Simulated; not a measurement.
# PbS2: a single-point run

Aim: a sound single-point run of PbS2. The structure is shown as the input types it. The cell is built on a prototype (3R-MoS2 type) and needn't be the phase found in nature.

Computed with an electronic-structure code (density functional or hybrid calculation with the settings of its input, plane waves (as first typed), unless a step's input says otherwise).

3 further runs of the same task are left out: 1 for a known fault of the program, 2 that didn't finish.

**1. The starting structure**

It takes space group R3m (No. 160, trigonal). The conventional cell has a = 3.831 Å, b = 3.831 Å, c = 16.217 Å, α = 90.00°, β = 90.00°, γ = 120.00°. Around Pb (site symmetry 3m) lie 6 S at 2.76 to 2.80 Å. S (site symmetry 3m) is surrounded by 3 Pb at 2.80 Å. S (site symmetry 3m) has 3 Pb at 2.76 Å as nearest neighbours.

As a file:

```
Pb S
1.0
     1.91562    1.10599    5.40567
    -1.91562    1.10599    5.40567
     0.00000   -2.21197    5.40567
Pb S
1 2
Direct
  0.99876 0.99876 0.99876
  0.43780 0.43780 0.43780
  0.23010 0.23010 0.23010
```

**2. The run**

Input file input.yaml:

```yaml
crystal:
  lattice:
    - [1.9156248514, 1.1059865236, 5.4056713782]
    - [-1.9156248514, 1.1059865236, 5.4056713782]
    - [0.0, -2.2119730472, 5.4056713782]
  atoms:
    - { symbol: Pb, position: [-0.0012367131, -0.0012367131, -0.0012367131] }
    - { symbol: S, position: [0.4378043362, 0.4378043362, 0.4378043362] }
    - { symbol: S, position: [0.2300990435, 0.2300990435, 0.2300990435] }
kpoints:
  mp_grid: { grid: [6, 6, 6] }
hamiltonian:
  xc: r2scan
scf:
  occupations: { method: fermi_dirac, width: 0.02 }
  n_extra_bands: 4
  max_iter: 80
output:
  forces: true
  stress: true
  eigenvalues: true
basis:
  ecutwfc: 160
```

The run is started by

```bash
$ dft run input.yaml --threads 4 --pin off --max-ram 3686MiB --backend cpu --events-out ev --progress --plain --runs-dir out
```

What happens when this is run?

This run ends as converged, with warnings (cutoff below recommended). Its log warns: «basis.ecutwfc = 160 eV is below the records' recommended 500 eV ...»

The suspect setting: basis.ecutwfc is 160. The cutoff lies far under what these potentials need. The potentials' recommended cutoff is 500 eV.

To check: delete basis.ecutwfc (the default then holds).

Timing: of two timed runs behind this (inputs of 3 atoms), the shorter took 2.7 s of wall time and the longer 6.5 s, on 4 threads (processor not recorded). For example: r2SCAN single point, 6.5 s. The program was a development build.
